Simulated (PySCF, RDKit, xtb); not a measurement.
# ZnSiPH3: from the formula to a structure, part 2 of 3

Given the formula ZnSiPH3 and nothing else, which arrangement of the atoms is the most stable in the gas at 298.15 K, and what are its properties?

xtb, the unnamed code and PySCF; isolated molecules. The steps go on from the part before.

### Step 6. Refinement at PBE0-D4/def2-SVP

4 candidates are relaxed at PBE0-D4/def2-SVP (chosen among the lowest in one piece). The first, c667a:

Contents of input.py:

```python
from pyscf import gto, dft
from pyscf.geomopt.geometric_solver import kernel as optimise

mol = gto.M(
    atom=[
    ('P', (-0.466305, 0.538218, -1.887036)),
    ('Si', (-0.754326, 2.586942, -2.104455)),
    ('Zn', (-0.574443, 0.181925, 0.377588)),
    ('H', (-0.752622, 3.098394, -3.470119)),
    ('H', (-0.963588, 3.751848, -1.226736)),
    ('H', (-0.601088, -0.678774, 1.658555)),
],
    verbose=3,
    charge=0,
    max_memory=3720,
    basis='def2-svp',
)

mf = dft.RKS(mol, xc='pbe0')
mf = mf.density_fit(auxbasis='def2-universal-jkfit')
mf.grids.level = 3
mf.disp = 'd4'
mf.max_cycle = 100
mf.conv_tol = 1e-09
converged, mol_eq = optimise(mf, maxsteps=120, convergence_set='GAU')
print('converged:', converged)
print(mol_eq.tostring())

mf.reset(mol_eq)
mol = mol_eq
mf.kernel()
if not mf.converged:
    mf = mf.newton().run(mf.mo_coeff, mf.mo_occ)
e_tot = mf.e_tot
print('E(%s) = %.9f' % ('PBE0', e_tot))
```

Launch:

```bash
OMP_NUM_THREADS=2 python input.py
```

Output:

```text
#|     Arguments passed to driver run_optimizer():      |#
convergence_set           GAU
maxiter                   120
----------------------------------------------------------
Custom engine selected.
Bonds will be generated from interatomic distances less than 1.20 times sum of covalent radii
18 internal coordinates being used (instead of 18 Cartesians)
Internal coordinate system (atoms numbered from 1):
Distance 1-2
Distance 1-3
Distance 2-4
Distance 2-5
Distance 3-6
Angle 2-1-3
Angle 1-2-5
Angle 4-2-5
Angle 1-3-6
Out-of-Plane 2-1-4-5
Dihedral 3-1-2-4
Dihedral 3-1-2-5
Dihedral 2-1-3-6
Translation-X 1-6
Translation-Y 1-6
Translation-Z 1-6
Rotation-A 1-6
Rotation-B 1-6
Rotation-C 1-6
> ===== Optimization Info: ====
> Job type: Energy minimization
> Maximum number of optimization cycles: 120
> Initial / maximum trust radius (Angstrom): 0.100 / 0.300
> Convergence Criteria:
> Will converge when all 5 criteria are reached:
>  |Delta-E| < 1.00e-06
>  RMS-Grad  < 3.00e-04
>  Max-Grad  < 4.50e-04
>  RMS-Disp  < 1.20e-03
>  Max-Disp  < 1.80e-03
> === End Optimization Info ===

Geometry optimization cycle 1
Cartesian coordinates (Angstrom)
 Atom        New coordinates             dX        dY        dZ
   P  -0.466305   0.538218  -1.887036    0.000000  0.000000  0.000000
  Si  -0.754326   2.586942  -2.104455    0.000000  0.000000  0.000000
  Zn  -0.574443   0.181925   0.377588    0.000000  0.000000  0.000000
   H  -0.752622   3.098394  -3.470119    0.000000  0.000000  0.000000
   H  -0.963588   3.751848  -1.226736    0.000000 -0.000000  0.000000
   H  -0.601088  -0.678774   1.658555    0.000000  0.000000 -0.000000

WARN: Mole.unit (angstrom) is changed to Bohr

converged SCF energy = -2411.05574430605
--------------- DFRKS_Scanner gradients ---------------
         x                y                z
0 P     0.0015818062    -0.0110297136    -0.0039326241
1 Si    -0.0028347546     0.0190665566    -0.0028881988
2 Zn    -0.0003587484     0.0040249302     0.0099644293
3 H     0.0000656601    -0.0050654565     0.0126048826
4 H     0.0011196949    -0.0030154133    -0.0101775769
5 H     0.0004310549    -0.0039798290    -0.0055750952
----------------------------------------------
cycle 1: E = -2411.05574431  dE = -2411.06  norm(grad) = 0.0313167
Step    0 : Gradient = 1.278e-02/1.949e-02 (rms/max) Energy = -2411.0557443060
Hessian Eigenvalues: 2.30000e-02 2.30000e-02 2.91378e-02 ... 1.88371e-01 2.50000e-01 2.68115e-01

Geometry optimization cycle 2
Cartesian coordinates (Angstrom)
 Atom        New coordinates             dX        dY        dZ
   P  -0.454392   0.495597  -1.943758    0.011913 -0.042621 -0.056722
  Si  -0.745391   2.532054  -2.119893    0.008935 -0.054888 -0.015438
  Zn  -0.575516   0.194571   0.319221   -0.001073  0.012646 -0.058367
   H  -0.762799   3.175684  -3.455288   -0.010177  0.077290  0.014831
   H  -0.956238   3.625702  -1.131303    0.007350 -0.126146  0.095433
   H  -0.618131  -0.545076   1.678902   -0.017043  0.133698  0.020347
converged SCF energy = -2411.05935256333
--------------- DFRKS_Scanner gradients ---------------
         x                y                z
0 P     0.0004372740    -0.0041051709    -0.0006136636
1 Si    -0.0007118507     0.0042725165    -0.0016138446
2 Zn    -0.0002051618     0.0038943108     0.0061654906
3 H    -0.0002112304    -0.0003206225     0.0042946180
4 H     0.0003655764     0.0004424485    -0.0050844205
5 H     0.0003313927    -0.0041904153    -0.0031504506
----------------------------------------------
cycle 2: E = -2411.05935256  dE = -0.00360826  norm(grad) = 0.0128208
Step    1 : Displace = 1.017e-01/1.583e-01 (rms/max) Trust = 1.000e-01 (=) Grad = 5.234e-03/7.295e-03 (rms/max) E (change) = -2411.0593525633 (-3.608e-03) Quality = 1.149
Hessian Eigenvalues: 2.29958e-02 2.30002e-02 2.91418e-02 ... 2.09023e-01 2.46955e-01 3.05715e-01

Geometry optimization cycle 3
Cartesian coordinates (Angstrom)
 Atom        New coordinates             dX        dY        dZ
   P  -0.439492   0.445134  -2.039534    0.014900 -0.050463 -0.095776
  Si  -0.738349   2.472756  -2.102649    0.007043 -0.059298  0.017245
  Zn  -0.576077   0.212073   0.218345   -0.000561  0.017503 -0.100876
   H  -0.767792   3.213973  -3.402664   -0.004993  0.038289  0.052625
   H  -0.948685   3.464137  -0.996194    0.007552 -0.161565  0.135109
   H  -0.642307  -0.329203   1.670641   -0.024177  0.215874 -0.008261
converged SCF energy = -2411.06228685681
--------------- DFRKS_Scanner gradients ---------------
         x                y                z
0 P    -0.0006534863     0.0031042474     0.0010910133
1 Si     0.0006543952    -0.0051868623    -0.0004614138
2 Zn    -0.0000633379     0.0034719748     0.0015378227
3 H    -0.0000701711     0.0006610568    -0.0010365456
4 H    -0.0000461374     0.0013370978    -0.0001679767
5 H     0.0001860646    -0.0033971338    -0.0009542007
----------------------------------------------
cycle 3: E = -2411.06228686  dE = -0.00293429  norm(grad) = 0.00830916
Step    2 : Displace = 1.427e-01/2.169e-01 (rms/max) Trust = 1.414e-01 (+) Grad = 3.392e-03/5.248e-03 (rms/max) E (change) = -2411.0622868568 (-2.934e-03) Quality = 1.051
Hessian Eigenvalues: 2.29895e-02 2.30006e-02 2.91401e-02 ... 2.06648e-01 2.49831e-01 3.34426e-01

Geometry optimization cycle 4
Cartesian coordinates (Angstrom)
 Atom        New coordinates             dX        dY        dZ
   P  -0.422000   0.362667  -2.159967    0.017492 -0.082467 -0.120432
  Si  -0.728235   2.390860  -2.078944    0.010113 -0.081896  0.023705
  Zn  -0.576716   0.227129   0.096679   -0.000639  0.015056 -0.121667
   H  -0.775732   3.280488  -3.285428   -0.007941  0.066515  0.117236
   H  -0.937184   3.231926  -0.851211    0.011502 -0.232211  0.144983
   H  -0.673490  -0.013319   1.625913   -0.031183  0.315884 -0.044727
converged SCF energy = -2411.06407508731
--------------- DFRKS_Scanner gradients ---------------
         x                y                z
0 P    -0.0008468255     0.0036596412     0.0036544689
1 Si     0.0008835487    -0.0053643575    -0.0016407655
2 Zn     0.0001723233     0.0013125438    -0.0021407572
3 H    -0.0001904331     0.0017289441    -0.0016016376
4 H    -0.0000051586    -0.0001681088     0.0013300643
5 H    -0.0000122488    -0.0011608594     0.0004122707
----------------------------------------------
cycle 4: E = -2411.06407509  dE = -0.00178823  norm(grad) = 0.00865768
Step    3 : Displace = 2.000e-01/3.201e-01 (rms/max) Trust = 2.000e-01 (+) Grad = 3.534e-03/5.679e-03 (rms/max) E (change) = -2411.0640750873 (-1.788e-03) Quality = 1.053
Hessian Eigenvalues: 2.29760e-02 2.30005e-02 2.91405e-02 ... 2.07995e-01 2.50796e-01 3.30322e-01

Geometry optimization cycle 5
Cartesian coordinates (Angstrom)
 Atom        New coordinates             dX        dY        dZ
   P  -0.421006   0.338756  -2.202380    0.000994 -0.023910 -0.042414
  Si  -0.727025   2.370173  -2.057364    0.001210 -0.020687  0.021580
  Zn  -0.576705   0.222999   0.060343    0.000011 -0.004130 -0.036335
   H  -0.770411   3.279341  -3.246896    0.005321 -0.001147  0.038532
   H  -0.938609   3.179588  -0.808514   -0.001425 -0.052338  0.042698
   H  -0.679760   0.088278   1.600684   -0.006269  0.101596 -0.025229
converged SCF energy = -2411.06430756652
--------------- DFRKS_Scanner gradients ---------------
         x                y                z
0 P    -0.0003410183     0.0012898499     0.0015016578
1 Si     0.0003390920    -0.0021710490    -0.0000547998
2 Zn     0.0001324830     0.0005505384    -0.0015179622
3 H     0.0000069337     0.0006306746    -0.0015203086
4 H    -0.0000899440    -0.0000805574     0.0013448081
5 H    -0.0000485650    -0.0002089655     0.0002558116
----------------------------------------------
cycle 5: E = -2411.06430757  dE = -0.000232479  norm(grad) = 0.00401684
Step    4 : Displace = 6.009e-02/1.038e-01 (rms/max) Trust = 2.828e-01 (+) Grad = 1.640e-03/2.198e-03 (rms/max) E (change) = -2411.0643075665 (-2.325e-04) Quality = 1.106
Hessian Eigenvalues: 2.29506e-02 2.30009e-02 2.91438e-02 ... 2.08717e-01 2.55581e-01 2.85412e-01

Geometry optimization cycle 6
Cartesian coordinates (Angstrom)
 Atom        New coordinates             dX        dY        dZ
   P  -0.421603   0.335835  -2.205923   -0.000597 -0.002921 -0.003543
  Si  -0.727282   2.370571  -2.057561   -0.000256  0.000398 -0.000197
  Zn  -0.576320   0.215292   0.061923    0.000385 -0.007707  0.001580
   H  -0.769318   3.281515  -3.240864    0.001093  0.002174  0.006032
   H  -0.939748   3.184060  -0.814696   -0.001139  0.004472 -0.006182
   H  -0.679177   0.091018   1.602277    0.000582  0.002741  0.001593
converged SCF energy = -2411.06434374753
--------------- DFRKS_Scanner gradients ---------------
         x                y                z
0 P    -0.0000549673    -0.0000900845     0.0003777402
1 Si     0.0000228714     0.0000261944    -0.0002696293
2 Zn     0.0000952201     0.0001039118    -0.0002982658
3 H    -0.0000033328     0.0001169169    -0.0001693542
4 H    -0.0000120725    -0.0001249251     0.0003067999
5 H    -0.0000481307    -0.0000218601     0.0000623611
----------------------------------------------
cycle 6: E = -2411.06434375  dE = -3.6181e-05  norm(grad) = 0.000703906
Step    5 : Displace = 5.701e-03/7.880e-03 (rms/max) Trust = 3.000e-01 (+) Grad = 2.874e-04/3.922e-04 (rms/max) E (change) = -2411.0643437475 (-3.618e-05) Quality = 1.162
Hessian Eigenvalues: 2.29807e-02 2.30017e-02 2.91433e-02 ... 2.06089e-01 2.66399e-01 2.86665e-01

Geometry optimization cycle 7
Cartesian coordinates (Angstrom)
 Atom        New coordinates             dX        dY        dZ
   P  -0.421770   0.337816  -2.204789   -0.000167  0.001981  0.001135
  Si  -0.727634   2.372652  -2.056725   -0.000353  0.002081  0.000837
  Zn  -0.576119   0.212039   0.064227    0.000200 -0.003253  0.002303
   H  -0.768939   3.278318  -3.243312    0.000379 -0.003197 -0.002448
   H  -0.940350   3.192794  -0.819057   -0.000602  0.008734 -0.004361
   H  -0.678596   0.083831   1.604040    0.000581 -0.007187  0.001763
converged SCF energy = -2411.06434674797
--------------- DFRKS_Scanner gradients ---------------
         x                y                z
0 P    -0.0000098116    -0.0001316019    -0.0000720647
1 Si    -0.0000291058     0.0002175098    -0.0000105320
2 Zn     0.0000730090     0.0000404768     0.0000643416
3 H     0.0000081675    -0.0000612696    -0.0000010000
4 H     0.0000012792    -0.0000396918     0.0000316389
5 H    -0.0000435858    -0.0000158292    -0.0000021325
----------------------------------------------
cycle 7: E = -2411.06434675  dE = -3.00045e-06  norm(grad) = 0.000300899
Step    6 : Displace = 5.675e-03/9.860e-03 (rms/max) Trust = 3.000e-01 (=) Grad = 1.228e-04/2.197e-04 (rms/max) E (change) = -2411.0643467480 (-3.000e-06) Quality = 1.036
Hessian Eigenvalues: 2.29649e-02 2.29878e-02 2.91387e-02 ... 2.07605e-01 2.73154e-01 2.97741e-01

Geometry optimization cycle 8
Cartesian coordinates (Angstrom)
 Atom        New coordinates             dX        dY        dZ
   P  -0.421636   0.337708  -2.204805    0.000134 -0.000108 -0.000016
  Si  -0.727595   2.372325  -2.056815    0.000039 -0.000328 -0.000090
  Zn  -0.576127   0.211612   0.064041   -0.000008 -0.000427 -0.000186
   H  -0.769051   3.278492  -3.243054   -0.000112  0.000174  0.000258
   H  -0.940269   3.192947  -0.819525    0.000081  0.000153 -0.000469
   H  -0.678726   0.083719   1.603852   -0.000130 -0.000113 -0.000188
converged SCF energy = -2411.06434687932
--------------- DFRKS_Scanner gradients ---------------
         x                y                z
0 P    -0.0000220809    -0.0000476718    -0.0000326833
1 Si    -0.0000143013     0.0000883460    -0.0000034388
2 Zn     0.0000744673     0.0000234101     0.0000407848
3 H     0.0000012873    -0.0000254608     0.0000210380
4 H     0.0000042471    -0.0000215596    -0.0000107746
5 H    -0.0000436745    -0.0000075133    -0.0000046270
----------------------------------------------
cycle 8: E = -2411.06434688  dE = -1.3134e-07  norm(grad) = 0.000152589
Step    7 : Displace = 3.160e-04/4.952e-04 (rms/max) Trust = 3.000e-01 (=) Grad = 6.229e-05/8.956e-05 (rms/max) E (change) = -2411.0643468793 (-1.313e-07) Quality = 1.241
Hessian Eigenvalues: 2.29649e-02 2.29878e-02 2.91387e-02 ... 2.07605e-01 2.73154e-01 2.97741e-01
Converged! =D

converged: True
P          -0.42163562        0.33770823       -2.20480503
Si         -0.72759503        2.37232464       -2.05681481
Zn         -0.57612719        0.21161211        0.06404062
H          -0.76905136        3.27849193       -3.24305403
H          -0.94026908        3.19294668       -0.81952548
H          -0.67872629        0.08371880        1.60385240
converged SCF energy = -2411.06434687954
E(PBE0) = -2411.064346880
```

Run time: 90 s. Hardware: 2 threads of AMD EPYC (Zen 3), shared host; peak memory 0.81 GiB.

Energy change by step (eV): 0.0000, -0.0982, -0.1780, -0.2267, -0.2330, -0.2340, -0.2341, -0.2341.

After the run. Bond lengths: P1–Si2 2.063 Å, P1–Zn3 2.278 Å, Si2–H4 1.493 Å, Si2–H5 1.500 Å, Zn3–H6 1.549 Å. Angles: Si2–P1–Zn3 88.5°, P1–Si2–H4 123.1°, P1–Si2–H5 128.3°, P1–Zn3–H6 178.4°, H4–Si2–H5 108.6°.

### Step 7. The relaxed candidates

In the column r2SCAN-D4/def2-SVP, labels ending in r are relaxed at that level and the others are single points on GFN2-xTB geometries, so part of their difference is relaxation.

```
 label     spin  r2SCAN-D4/def2-SVP (kcal/mol)  PBE0-D4/def2-SVP, relaxed (kcal/mol)     time                    note
 c667a  singlet                            0.0                                   0.0     90 s                        
 c305a  singlet                            4.0                                   7.6     92 s                        
c402ar  singlet                           10.9                                  14.3  2.1 min                        
  c443  singlet                           18.8                                  14.3  3.5 min  same minimum as c402ar
```

c667a: Bond lengths: P1–Si2 2.063 Å, P1–Zn3 2.278 Å, Si2–H4 1.493 Å, Si2–H5 1.500 Å, Zn3–H6 1.549 Å. Angles: Si2–P1–Zn3 88.5°, P1–Si2–H4 123.1°, P1–Si2–H5 128.3°, P1–Zn3–H6 178.4°, H4–Si2–H5 108.6°.

c305a: Bond lengths: P1–Si2 2.089 Å, Si2–Zn3 2.368 Å, P1–H4 1.435 Å, Si2–H5 1.499 Å, Zn3–H6 1.554 Å. Angles: P1–Si2–Zn3 126.0°, P1–Si2–H5 114.1°, Zn3–Si2–H5 119.9°, Si2–P1–H4 91.8°, Si2–Zn3–H6 177.7°.

c402ar: Bond lengths: P1–Si2 2.206 Å, P1–Zn3 2.268 Å, Si2–H4 1.532 Å, P1–H5 1.425 Å, Zn3–H6 1.544 Å. Angles: Si2–P1–Zn3 101.4°, P1–Si2–H4 93.9°, Si2–P1–H5 110.3°, Zn3–P1–H5 107.5°, P1–Zn3–H6 178.5°.

c443: Bond lengths: P1–Si2 2.205 Å, P1–Zn3 2.267 Å, Zn3–H4 1.544 Å, P1–H5 1.425 Å, Si2–H6 1.532 Å. Angles: Si2–P1–Zn3 101.6°, P1–Si2–H6 93.9°, Si2–P1–H5 110.3°, Zn3–P1–H5 107.6°, P1–Zn3–H4 178.5°.

### Step 8. Vibrations and thermal terms

The lowest few go on as finalists. In this search the thermal terms come from GFN2-xTB at its own nearest minimum. The first, c667a:

Contents of start.xyz:

```xyz
6
c667a
P     -0.421636     0.337708    -2.204805
Si    -0.727595     2.372325    -2.056815
Zn    -0.576127     0.211612     0.064041
H     -0.769051     3.278492    -3.243054
H     -0.940269     3.192947    -0.819525
H     -0.678726     0.083719     1.603852
```

Launch:

```bash
xtb start.xyz --gfn 2 --ohess tight
```

Output, shortened:

```text
[...]
         ::                     SUMMARY                     ::
         :::::::::::::::::::::::::::::::::::::::::::::::::::::
         :: total energy              -6.292009488427 Eh    ::
         :: gradient norm              0.000093858409 Eh/a0 ::
         :: HOMO-LUMO gap              2.192355532970 eV    ::
         ::.................................................::
         :: SCC energy                -6.338918413142 Eh    ::
         :: -> isotropic ES            0.038207944591 Eh    ::
         :: -> anisotropic ES          0.008695172928 Eh    ::
         :: -> anisotropic XC         -0.005282869974 Eh    ::
         :: -> dispersion             -0.004381798659 Eh    ::
         :: repulsion energy           0.046908924715 Eh    ::
         :: add. restraining           0.000000000000 Eh    ::
         :: total charge              -0.000000000000 e     ::
         :::::::::::::::::::::::::::::::::::::::::::::::::::::
[...]
          | TOTAL ENERGY               -6.292009488425 Eh   |
          | TOTAL ENTHALPY             -6.263192516073 Eh   |
          | TOTAL FREE ENERGY          -6.301893039636 Eh   |
          | GRADIENT NORM               0.000093616355 Eh/α |
[...]
```

### Step 9. Zero-point energy and free-energy terms

As xtb prints them, at 298.15 K, with its own treatment of low modes:

```
 label            SMILES     spin  lowest mode (cm⁻¹)  zero-point (kcal/mol)  G − E (kcal/mol)
 c667a   [SiH2]=[P][ZnH]  singlet                  69                   13.4              -6.2
 c305a      P=[SiH][ZnH]  singlet                  69                   13.2              -6.4
c402ar  [SiH][PH][ZnH] ‡  singlet                 109                   13.3              -5.8
```

‡ marks the bonded skeleton alone, with all bonds drawn single: no Lewis structure was assigned that passes a check against the bond lengths.

### Step 10. The ranking

Energies in kcal/mol from c667a; G adds the thermal terms to the CCSD(T)/def2-SVP + MP2/def2-TZVPP - MP2/def2-SVP energy. The columns left of the relaxed level are at the tight-binding geometries, except for labels with r, relaxed at the screening level.

```
 label            SMILES     spin  r2SCAN-D4/def2-SVP  PBE0-D4/def2-SVP  HF/def2-SVP  MP2/def2-SVP  CCSD(T)/def2-SVP + MP2/def2-TZVPP - MP2/def2-SVP     G  share at equilibrium     T1
 c667a   [SiH2]=[P][ZnH]  singlet                 0.0               0.0          0.0           0.0                                               0.0   0.0               100.0 %  0.015
 c305a      P=[SiH][ZnH]  singlet                 4.0               7.6          7.6           9.5                                               8.3   8.1               < 0.1 %  0.015
c402ar  [SiH][PH][ZnH] ‡  singlet                10.9              14.3         10.1          18.5                                              15.8  16.2               < 0.1 %  0.015
```

‡ marks the bonded skeleton alone, with all bonds drawn single: no Lewis structure was assigned that passes a check against the bond lengths.

Lowest found: c667a, `[SiH2]=[P][ZnH]`, a singlet. Bond lengths: P1–Si2 2.063 Å, P1–Zn3 2.278 Å, Si2–H4 1.493 Å, Si2–H5 1.500 Å, Zn3–H6 1.549 Å. Angles: Si2–P1–Zn3 88.5°, P1–Si2–H4 123.1°, P1–Si2–H5 128.3°, P1–Zn3–H6 178.4°, H4–Si2–H5 108.6°.

```xyz
6

P    -0.4216    0.3377   -2.2048
Si   -0.7276    2.3723   -2.0568
Zn   -0.5761    0.2116    0.0640
H    -0.7691    3.2785   -3.2431
H    -0.9403    3.1929   -0.8195
H    -0.6787    0.0837    1.6039
```

(Part 2 of 3 ends here.)
